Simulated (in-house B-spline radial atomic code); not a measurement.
# Xe⁴³⁺: ionisation energy by several methods

Aim: the ionisation energy of Xe⁴³⁺ by several methods, each as the difference of two self-consistent energies (Xe⁴³⁺ and the next ion, [He] 2s2 2p6).

The numbers are computed with in-house B-spline radial atomic code version 1 (scalar-relativistic (X2C), several functionals, spin-polarised; spherical all-electron atom at the radial basis limit), except any that are marked as measured or tabulated.

## Step 1: What is computed

| Quantity | Value |
| --- | --- |
| element | xenon (Z = 54) |
| charge | +43 |
| electrons | 11 |
| configuration | [Ne] 3s1 |
| nucleus | Fermi, rms radius 4.786 fm |

The outer shells:

[Ne] 3s1
```
[Ne] core
3s [↑ ]
```

Where spins are not typed, each open shell is filled with up spins first.

## Step 2: ωB97X

Settings of the run:

```ini
Z = 54
electrons = 11.0
configuration = [Ne] 3s1
hamiltonian = x2c
method = wb97x
spin_polarised = True
nucleus = fermi
rms_radius = 4.7859
mass_number = 132
atomic_mass = 131.90415508346
speed_of_light = 137.035999084
```

Main fields of the result record, rounded:

```text
{
  "status": "converged",
  "scf [iteration, energy, orbital gradient]": [
    [1, -5665.09877801, 5.9],
    [2, -5687.61809677, 0.423],
    [3, -5687.70767892, 0.196],
    [4, -5687.72708594, 0.0909],
    [5, -5687.73240984, 0.0066],
    [6, -5687.73243683, 1.17e-05],
    [7, -5687.73243683, 1.4e-06],
    [8, -5687.73243683, 9.68e-07],
    [9, -5687.73243683, 2.61e-07]
  ],
  "energy [hartree]": {"total": -5687.73243683, "kinetic": 6120.64789774, "nuclear": -12313.7508282, "coulomb": 604.404242799, "exact_exchange": -16.964457942, "xc": -82.0692911886},
  "orbitals [hartree, bohr; first row names the columns]": [
    ["name", "occ", "eps", "<r>", "<r^2>", "<1/r>", "r_max"],
    ["1s up", 1.0, -1369.657, 0.026011, 0.00092727, 61.21, 0.016407],
    ["1s down", 1.0, -1369.5173, 0.026012, 0.00092738, 61.205, 0.016409],
    ["2s up", 1.0, -297.12999, 0.11191, 0.014785, 14.228, 0.09593],
    ["2s down", 1.0, -297.01866, 0.11185, 0.014762, 14.229, 0.095979],
    ["2p up", 3.0, -278.14865, 0.097825, 0.011635, 13.02, 0.076582],
    ["2p down", 3.0, -278.0704, 0.097764, 0.011614, 13.023, 0.076585],
    ["3s up", 1.0, -121.75793, 0.26888, 0.082311, 5.7706, 0.25701]
  ],
  "sum_r [bohr^k]": {"-1": 234.7723, "1": 1.131419, "2": 0.1834602},
  "radius_at_0.001 [bohr]": 0.6856,
  "radius_enclosing [bohr]": {"0.5": 0.08644, "0.9": 0.1955, "0.99": 0.379},
  "slater [hartree]": {
    "F0(2p up,2p up)": 9.3089,
    "F2(2p up,2p up)": 4.4175,
    "F0(2p up,2p down)": 9.311,
    "F2(2p up,2p down)": 4.419,
    "F0(2p up,3s up)": 4.3716,
    "G1(2p up,3s up)": 0.46277,
    "F0(2p down,2p down)": 9.313,
    "F2(2p down,2p down)": 4.4205,
    "F0(2p down,3s up)": 4.3719,
    "F0(3s up,3s up)": 3.337
  },
  "ionisation_energy [hartree]": 122.426873
}
```

It took 0.27 s on 1 thread, shared host.

The run also solves the next ion with the same method; the record keeps the difference, ionisation_energy. radius_at_0.001 is where the density falls to 0.001 electrons per bohr³.

Radial density 4πr²n(r) and radial functions P(r) = rR(r):

```tsv
r (bohr)	4πr²n	2p down	3s up
0.00166	6.696	0.0185	0.3123
0.00232	10.94	0.0323	0.3980
0.00324	17.39	0.0566	0.4995
0.00452	26.63	0.0991	0.6131
0.00631	38.80	0.1728	0.7288
0.00881	52.65	0.2982	0.8241
0.0123	64.74	0.5045	0.8589
0.0172	69.94	0.8303	0.7724
0.0240	65.26	1.3023	0.4953
0.0335	56.64	1.9166	-0.0153
0.0467	58.28	2.5733	-0.6886
0.0652	73.29	3.0489	-1.2528
0.0911	76.56	3.0288	-1.2205
0.127	48.72	2.3624	-0.2383
0.177	17.40	1.3199	1.3116
0.248	6.781	0.4514	2.2211
0.346	2.891	0.0822	1.6827
0.483	0.3596	0.0060	0.5995
0.674	0.007648	0.0001	0.0874
0.941	1.344e-05	0.0000	0.0037
```

On the record's full grid the radial density has clear maxima near r = 0.017, 0.077 bohr.

X-ray form factor of the spherical density:

```tsv
sinθ/λ (1/Å)	f (electrons)
0	11.000
0.1	10.986
0.2	10.946
0.3	10.880
0.4	10.789
0.6	10.538
0.8	10.209
1	9.821
1.4	8.940
1.8	8.019
2.5	6.499
4	3.903
6	2.026
```

## Step 3: LDA (VWN5)

Settings: those of step 2 with these lines changed.

```diff
@@ -4,3 +4,3 @@
 hamiltonian = x2c
-method = wb97x
+method = lda,vwn
 spin_polarised = True
```

Main fields:

```text
{
  "status": "converged",
  "scf [iteration, energy, orbital gradient]": [
    [1, -5657.7853139, 5.92],
    [2, -5680.01985653, 0.479],
    [3, -5680.13728313, 0.22],
    [4, -5680.16216036, 0.101],
    [5, -5680.16877533, 0.00826],
    [6, -5680.16882, 1.03e-06],
    [7, -5680.16882, 4.18e-09]
  ],
  "energy [hartree]": {"total": -5680.16882, "kinetic": 6110.38120524, "nuclear": -12303.1264534, "coulomb": 603.961848715, "xc": -91.3854205578},
  "orbitals [hartree, bohr; first row names the columns]": [
    ["name", "occ", "eps", "<r>"],
    ["1s up", 1.0, -1365.4907, 0.026041],
    ["1s down", 1.0, -1365.3606, 0.026042],
    ["2s up", 1.0, -295.77657, 0.1121],
    ["2s down", 1.0, -295.64826, 0.11205],
    ["2p up", 3.0, -277.16971, 0.097877],
    ["2p down", 3.0, -277.05754, 0.097835],
    ["3s up", 1.0, -121.34339, 0.26908]
  ],
  "sum_r [bohr^k]": {"-1": 234.555, "1": 1.132447, "2": 0.1838703},
  "ionisation_energy [hartree]": 122.674697
}
```

Wall time 0.09 s (1 thread, shared host).

## Step 4: r2SCAN0

Settings: those of step 3 with these lines changed.

```diff
@@ -4,3 +4,3 @@
 hamiltonian = x2c
-method = lda,vwn
+method = r2scan0
 spin_polarised = True
```

Main fields:

```text
{
  "status": "converged",
  "scf [iteration, energy, orbital gradient]": [
    [1, -5686.94789, 0.192],
    [2, -5686.95125092, 0.00264],
    [3, -5686.95125142, 0.00133],
    [4, -5686.95125154, 0.000675],
    [5, -5686.95125158, 1.43e-05],
    [6, -5686.95125158, 5.69e-07],
    [7, -5686.95125158, 1.11e-08]
  ],
  "energy [hartree]": {"total": -5686.95125158, "kinetic": 6119.09770386, "nuclear": -12312.1334512, "coulomb": 604.326810336, "exact_exchange": -24.4070598401, "xc": -73.83525476},
  "orbitals [hartree, bohr; first row names the columns]": [
    ["name", "occ", "eps", "<r>"],
    ["1s up", 1.0, -1372.3954, 0.026013],
    ["1s down", 1.0, -1372.2295, 0.026016],
    ["2s up", 1.0, -298.05762, 0.1118],
    ["2s down", 1.0, -297.8915, 0.11184],
    ["2p up", 3.0, -278.80026, 0.097807],
    ["2p down", 3.0, -278.68044, 0.097793],
    ["3s up", 1.0, -121.71558, 0.26949]
  ],
  "sum_r [bohr^k]": {"-1": 234.7356, "1": 1.131966, "2": 0.1838057},
  "ionisation_energy [hartree]": 122.558116
}
```

Run time: 0.2 s. Hardware: 1 thread, shared host.

Meta-GGA runs start from a PBE run whose iterations are not counted.

## Step 5: exchange-only LDA

Settings: those of step 4 with these lines changed.

```diff
@@ -4,3 +4,3 @@
 hamiltonian = x2c
-method = r2scan0
+method = lda,
 spin_polarised = True
```

Main fields:

```text
{
  "status": "converged",
  "scf [iteration, energy, orbital gradient]": [
    [1, -5656.39244119, 5.92],
    [2, -5678.60481666, 0.479],
    [3, -5678.72216116, 0.22],
    [4, -5678.74702039, 0.101],
    [5, -5678.75363047, 0.00826],
    [6, -5678.75367511, 1.02e-06],
    [7, -5678.75367511, 4.4e-09]
  ],
  "energy [hartree]": {"total": -5678.75367511, "kinetic": 6110.036463, "nuclear": -12302.7542488, "coulomb": 603.930632788, "xc": -89.9665220859},
  "orbitals [hartree, bohr; first row names the columns]": [
    ["name", "occ", "eps", "<r>"],
    ["1s up", 1.0, -1365.3279, 0.026041],
    ["1s down", 1.0, -1365.1965, 0.026042],
    ["2s up", 1.0, -295.64533, 0.11211],
    ["2s down", 1.0, -295.5102, 0.11205],
    ["2p up", 3.0, -277.03487, 0.097884],
    ["2p down", 3.0, -276.91746, 0.097836],
    ["3s up", 1.0, -121.27487, 0.26914]
  ],
  "sum_r [bohr^k]": {"-1": 234.5479, "1": 1.132543, "2": 0.1839153},
  "ionisation_energy [hartree]": 122.604021
}
```

Wall time 0.09 s (1 thread, shared host).

## Step 6: AM05

Settings: those of step 5 with these lines changed.

```diff
@@ -4,3 +4,3 @@
 hamiltonian = x2c
-method = lda,
+method = am05
 spin_polarised = True
```

Main fields:

```text
{
  "status": "converged",
  "scf [iteration, energy, orbital gradient]": [
    [1, -5658.71595439, 5.9],
    [2, -5680.95131292, 0.467],
    [3, -5681.06471094, 0.215],
    [4, -5681.08880494, 0.0986],
    [5, -5681.09523751, 0.00794],
    [6, -5681.09527948, 3.43e-06],
    [7, -5681.09527948, 1.17e-08]
  ],
  "energy [hartree]": {"total": -5681.09527948, "kinetic": 6111.73522281, "nuclear": -12304.5122016, "coulomb": 604.003268502, "xc": -92.3215692168},
  "orbitals [hartree, bohr; first row names the columns]": [
    ["name", "occ", "eps", "<r>"],
    ["1s up", 1.0, -1365.5864, 0.026036],
    ["1s down", 1.0, -1365.4624, 0.026037],
    ["2s up", 1.0, -295.81424, 0.11206],
    ["2s down", 1.0, -295.70026, 0.11201],
    ["2p up", 3.0, -277.155, 0.097868],
    ["2p down", 3.0, -277.05252, 0.09783],
    ["3s up", 1.0, -121.32127, 0.26913]
  ],
  "sum_r [bohr^k]": {"-1": 234.5844, "1": 1.132372, "2": 0.1838506},
  "ionisation_energy [hartree]": 122.619699
}
```

Run time: 0.1 s. Hardware: 1 thread, shared host.

## Step 7: B3LYP

Settings: those of step 6 with these lines changed.

```diff
@@ -4,3 +4,3 @@
 hamiltonian = x2c
-method = am05
+method = b3lyp
 spin_polarised = True
```

Main fields:

```text
{
  "status": "converged",
  "scf [iteration, energy, orbital gradient]": [
    [1, -5664.12939533, 5.91],
    [2, -5686.61793271, 0.422],
    [3, -5686.71141435, 0.195],
    [4, -5686.73160148, 0.0904],
    [5, -5686.73711235, 0.00662],
    [6, -5686.73714169, 3.4e-06],
    [7, -5686.73714169, 1.82e-08]
  ],
  "energy [hartree]": {"total": -5686.73714169, "kinetic": 6118.96728195, "nuclear": -12311.9750753, "coulomb": 604.286687938, "exact_exchange": -19.5226057095, "xc": -78.4934305545},
  "orbitals [hartree, bohr; first row names the columns]": [
    ["name", "occ", "eps", "<r>"],
    ["1s up", 1.0, -1370.1282, 0.026014],
    ["1s down", 1.0, -1369.9726, 0.026016],
    ["2s up", 1.0, -297.1971, 0.11192],
    ["2s down", 1.0, -297.02472, 0.11192],
    ["2p up", 3.0, -278.20885, 0.097828],
    ["2p down", 3.0, -278.09397, 0.097804],
    ["3s up", 1.0, -121.66671, 0.26915]
  ],
  "sum_r [bohr^k]": {"-1": 234.7354, "1": 1.131922, "2": 0.1837312},
  "ionisation_energy [hartree]": 122.761872
}
```

Wall time 0.14 s (1 thread, shared host).

## Step 8: revTPSS

Settings: those of step 7 with these lines changed.

```diff
@@ -4,3 +4,3 @@
 hamiltonian = x2c
-method = b3lyp
+method = revtpss,revtpss
 spin_polarised = True
```

Main fields:

```text
{
  "status": "converged",
  "scf [iteration, energy, orbital gradient]": [
    [1, -5686.36397645, 0.095],
    [2, -5686.36601231, 0.00105],
    [3, -5686.36601266, 0.000505],
    [4, -5686.36601274, 0.000253],
    [5, -5686.36601276, 1.35e-05],
    [6, -5686.36601276, 2.63e-07]
  ],
  "energy [hartree]": {"total": -5686.36601276, "kinetic": 6118.73916546, "nuclear": -12311.6480138, "coulomb": 604.182377085, "xc": -97.6395414924},
  "orbitals [hartree, bohr; first row names the columns]": [
    ["name", "occ", "eps", "<r>"],
    ["1s up", 1.0, -1368.2264, 0.026003],
    ["1s down", 1.0, -1368.1079, 0.026005],
    ["2s up", 1.0, -296.35908, 0.11192],
    ["2s down", 1.0, -296.24728, 0.1119],
    ["2p up", 3.0, -277.33569, 0.097863],
    ["2p down", 3.0, -277.22826, 0.097841],
    ["3s up", 1.0, -121.39273, 0.26922]
  ],
  "sum_r [bohr^k]": {"-1": 234.7304, "1": 1.13216, "2": 0.1838118},
  "ionisation_energy [hartree]": 122.66226
}
```

Wall time 0.16 s (1 thread, shared host).

## Step 9: Results

| method | rung | total energy (hartree) | ΔSCF (eV) | −ε highest (eV) | ΔSCF less tabulated (eV) |
| --- | --- | --- | --- | --- | --- |
| LDA (VWN5) | LDA | -5680.1688 | 3338.15 | 3301.92 (3s up) | +4.35 |
| exchange-only LDA | LDA | -5678.7537 | 3336.23 | 3300.06 (3s up) | +2.43 |
| AM05 | GGA | -5681.0953 | 3336.65 | 3301.32 (3s up) | +2.85 |
| revTPSS | meta-GGA | -5686.3660 | 3337.81 | 3303.26 (3s up) | +4.01 |
| r2SCAN0 | global hybrid | -5686.9513 | 3334.98 | 3312.05 (3s up) | +1.18 |
| B3LYP | global hybrid | -5686.7371 | 3340.52 | 3310.72 (3s up) | +6.72 |
| ωB97X | range-separated hybrid | -5687.7324 | 3331.40 | 3313.20 (3s up) | -2.40 |

Against the tabulated ionisation energy, 3333.8 ± 0.5 eV (semi-empirical; NIST Atomic Spectra Database), the best here is r2SCAN0 (+1.18 eV) and the worst B3LYP (+6.72 eV, or 0.20 %). Mean absolute error by rung (exchange-only levels left out): LDA 4.35 eV, GGA 2.85 eV, meta-GGA 4.01 eV, global hybrid 3.95 eV, range-separated hybrid 2.40 eV. Relativistic terms that these runs lack can be as large as the gaps between close methods, so the nearest may be so by luck. Spin-orbit coupling is left out.

Cost against accuracy (CPU time on one thread of a shared host; * marks runs that also wrote radial tables):

| method | CPU time | miss (eV) |
| --- | --- | --- |
| LDA (VWN5) | 0.09 s | +4.35 |
| exchange-only LDA | 0.09 s | +2.43 |
| AM05 | 0.1 s | +2.85 |
| B3LYP | 0.14 s | +6.72 |
| revTPSS | 0.16 s | +4.01 |
| r2SCAN0 | 0.2 s | +1.18 |
| ωB97X* | 0.27 s | -2.40 |
